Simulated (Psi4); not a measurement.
# SiF4 (silicon tetrafluoride) at OMP2/6-311+G(d,p) (density fitting for correlation)

What is the vertical electron affinity of SiF4 (silicon tetrafluoride) at OMP2/6-311+G** (density fitting for correlation)? 

The calculation is run with Psi4 1.11.

1 further run of the same task is left out (it didn't finish). Runs told in other sessions of the task aren't counted.

## (1) The system as given

SiF4 has 5 atoms, charge 0, and is taken as a singlet. SMILES: `F[Si](F)(F)F`. The shape is that of a PBE0-D4/def2-TZVP optimisation.

Bond lengths: F1–Si2 1.562 Å, Si2–F3 1.562 Å, Si2–F4 1.562 Å, Si2–F5 1.562 Å. Angles: F1–Si2–F3 109.5°, F1–Si2–F4 109.5°, F1–Si2–F5 109.5°, F3–Si2–F4 109.5°, F3–Si2–F5 109.5°, F4–Si2–F5 109.5°.

## (2) A single-point energy at OMP2/6-311+G(d,p) (density fitting for correlation)

File f4si.py:

```python
import psi4

psi4.set_memory(2200000000)
psi4.set_num_threads(1)
psi4.set_output_file('psi4.out', False)

molecule = psi4.geometry("""
F      0.143200    -0.791930     1.338460
Si     0.000000     0.000000     0.000000
F     -1.047100     1.144420     0.181750
F     -0.477230    -0.967810    -1.129040
F      1.381130     0.615320    -0.391170
units angstrom
symmetry c1
""")

psi4.set_options({
    'basis': '6-311+G**',
    'puream': True,
    'e_convergence': 1e-09,
    'd_convergence': 1e-08,
    'scf_type': 'pk',
    'num_frozen_docc': 9,
})

e_tot = psi4.energy("omp2")
print(f'omp2 energy: {e_tot:.10f} Eh')
```

The run is started by

```sh
python f4si.py
```

psi4.out:

```text
[...]
  Running in c1 symmetry.
[...]
  Nuclear repulsion =  271.610939525492370
[...]
  Multiplicity = 1
[...]
  Nalpha       = 25
  Nbeta        = 25
[...]
    Number of basis functions: 118
[...]
   @RHF iter   1:  -686.97185643006071   -9.34159e-01   4.98069e-03 ADIIS/DIIS
[...]
   @RHF iter   9:  -687.07567747569931   -6.48015e-12   5.13499e-09 DIIS
[...]
    Orbital Energies [Eh]
    ---------------------
    Doubly Occupied:
       1A    -68.964522     2A    -26.349483     3A    -26.349483
       4A    -26.349483     5A    -26.349463     6A     -6.298836
       7A     -4.408669     8A     -4.408669     9A     -4.408669
      10A     -1.686394    11A     -1.648387    12A     -1.648385
      13A     -1.648385    14A     -0.870128    15A     -0.792166
      16A     -0.792163    17A     -0.792163    18A     -0.738866
      19A     -0.738863    20A     -0.719935    21A     -0.719935
      22A     -0.719935    23A     -0.685315    24A     -0.685315
      25A     -0.685315
[...]
  @RHF Final Energy:  -687.07567747569931
   => Energetics <=
    Nuclear Repulsion Energy =            271.6109395254923697
    One-Electron Energy =               -1498.4553786736228176
    Two-Electron Energy =                 539.7687616724311965
    Total Energy =                       -687.0756774756993082
[...]
 Multipole Moments:
 ------------------------------------------------------------------------------------
     Multipole            Electronic (a.u.)      Nuclear  (a.u.)        Total (a.u.)
 ------------------------------------------------------------------------------------
 L = 1.  Multiply by 2.5417464519 to convert [e a0] to [Debye]
 Dipole X            :         -0.0000015            0.0000000           -0.0000015
 Dipole Y            :         -0.0000039            0.0000000           -0.0000039
 Dipole Z            :          0.0000009           -0.0000000            0.0000009
 Magnitude           :                                                    0.0000043
[...]
	Warning: cc_lambda option is changed to TRUE
	For this residual convergence, default PCG convergence is:     1.00e-07
[...]
	DF-MP2 Total Energy (a.u.)         :  -687.98920729434815
[...]
	DF-MP2 Total Energy (a.u.)         :  -688.00295315197604
[...]
	DF-OMP2 Total Energy (a.u.)        :  -688.00295315196354
[...]
```

On the terminal:

```text
omp2 energy: -688.0029531520 Eh
```

Run time: 60 s. Hardware: 1 thread of AMD EPYC 7R32 (Zen 2), shared host; peak memory 0.55 GiB.

## (3) The doublet anion, same level

File f4si.xyz:

```xyz
5
F4Si
F      0.143200    -0.791930     1.338460
Si     0.000000     0.000000     0.000000
F     -1.047100     1.144420     0.181750
F     -0.477230    -0.967810    -1.129040
F      1.381130     0.615320    -0.391170
```

File f4si_ase.py:

```python
import numpy as np
from ase.calculators.psi4 import Psi4
from ase.io import read

atoms = read('f4si.xyz')
calc = Psi4(atoms=atoms, method='omp2', basis='6-311+G**', memory='2200MB', num_threads=1, charge=-1, multiplicity=2, label='f4si', reference='uhf')
calc.psi4.set_options({'puream': True, 'e_convergence': 1e-09, 'd_convergence': 1e-08, 'scf_type': 'pk', 'num_frozen_docc': 9, 'maxiter': 100})
atoms.calc = calc

print(f'energy: {atoms.get_potential_energy():.6f} eV')
```

The run is started by

```sh
python f4si_ase.py
```

f4si.dat:

```text
[...]
  Running in c1 symmetry.
[...]
  Nuclear repulsion =  271.610939525492370
[...]
  Multiplicity = 2
[...]
  Nalpha       = 26
  Nbeta        = 25
[...]
    Number of basis functions: 118
[...]
   @UHF iter   1:  -686.86926414240963   -8.31567e-01   5.29591e-03 ADIIS/DIIS
[...]
   @UHF iter  12:  -687.02148797873213   -1.70530e-12   3.93820e-09 DIIS
[...]
   @S^2 Observed:                7.505616671E-01
[...]
    Orbital Energies [Eh]
    ---------------------
    Alpha Occupied:
       1A    -68.786588     2A    -26.175505     3A    -26.175505
       4A    -26.175505     5A    -26.175485     6A     -6.120950
       7A     -4.230369     8A     -4.230369     9A     -4.230369
      10A     -1.514105    11A     -1.476771    12A     -1.476769
      13A     -1.476768    14A     -0.697583    15A     -0.619204
      16A     -0.619201    17A     -0.619201    18A     -0.564611
      19A     -0.564608    20A     -0.547622    21A     -0.547622
      22A     -0.547622    23A     -0.510933    24A     -0.510932
      25A     -0.510932    26A      0.053253
    Alpha Virtual:
[...]
  @UHF Final Energy:  -687.02148797873213
   => Energetics <=
    Nuclear Repulsion Energy =            271.6109395254923697
    One-Electron Energy =               -1507.1265180527766461
    Two-Electron Energy =                 548.4940905485522080
    Total Energy =                       -687.0214879787321252
  UHF NO Occupations:
  HONO-2 :   24  A 1.9999267
  HONO-1 :   25  A 1.9999267
  HONO-0 :   26  A 1.0000000
  LUNO+0 :   27  A 0.0000733
  LUNO+1 :   28  A 0.0000733
[...]
 Multipole Moments:
 ------------------------------------------------------------------------------------
     Multipole            Electronic (a.u.)      Nuclear  (a.u.)        Total (a.u.)
 ------------------------------------------------------------------------------------
 L = 1.  Multiply by 2.5417464519 to convert [e a0] to [Debye]
 Dipole X            :         -0.0000091            0.0000000           -0.0000091
 Dipole Y            :         -0.0000233            0.0000000           -0.0000233
 Dipole Z            :          0.0000054           -0.0000000            0.0000054
 Magnitude           :                                                    0.0000256
[...]
	Warning: cc_lambda option is changed to TRUE
	For this residual convergence, default PCG convergence is:     1.00e-07
[...]
	DF-SCS-MP2 Total Energy (a.u.)     :  -687.90763430200525
	DF-SOS-MP2 Total Energy (a.u.)     :  -687.88798024369748
[...]
	DF-SCS-OMP2 Total Energy (a.u.)    :  -687.92002995215546
	DF-SOS-OMP2 Total Energy (a.u.)    :  -687.82952734337323
	DF-SCS(N)-OMP2 Total Energy (a.u.) :  -687.48100406432820
[...]
	DF-OMP2 Total Energy (a.u.)        :  -687.96330566086328
[...]
```

Standard output:

```text
energy: -18720.435081 eV
```

It took 3.9 min on 1 thread of AMD EPYC 7R32 (Zen 2), shared host; peak memory 0.57 GiB.

## (4) Summary of results

At OMP2/6-311+G** (density fitting for correlation), 9 core orbitals frozen:

| quantity | value |
| --- | --- |
| singlet SiF4: total energy | -688.00295 Eh |
| singlet SiF4: HOMO energy (Hartree–Fock orbitals) | -18.65 eV |
| singlet SiF4: LUMO energy (Hartree–Fock orbitals) | 1.50 eV |
| singlet SiF4: HOMO–LUMO gap (Hartree–Fock orbitals) | 20.15 eV |
| singlet SiF4: correlation energy (9 core orbitals frozen) | -927.3 mEh |
| doublet anion: total energy | -687.96331 Eh |
| doublet anion: HOMO energy (Hartree–Fock orbitals) (highest over α and β) | 1.45 eV |
| doublet anion: LUMO energy (Hartree–Fock orbitals) (lowest over α and β) | 4.81 eV |
| doublet anion: correlation energy (9 core orbitals frozen) | -941.8 mEh |
| doublet anion: ⟨S²⟩ of the reference determinant | 0.751 |
| vertical electron affinity (to the doublet anion) | -1.079 eV |

The anion lies 1.08 eV (25 kcal/mol) above the neutral: the electron isn't bound at this level, and such a value depends on the basis. The HOMO (doublet anion) lies at positive energy, 1.45 eV: the electron is unbound at this level or held by a compact basis; values depend on the basis.
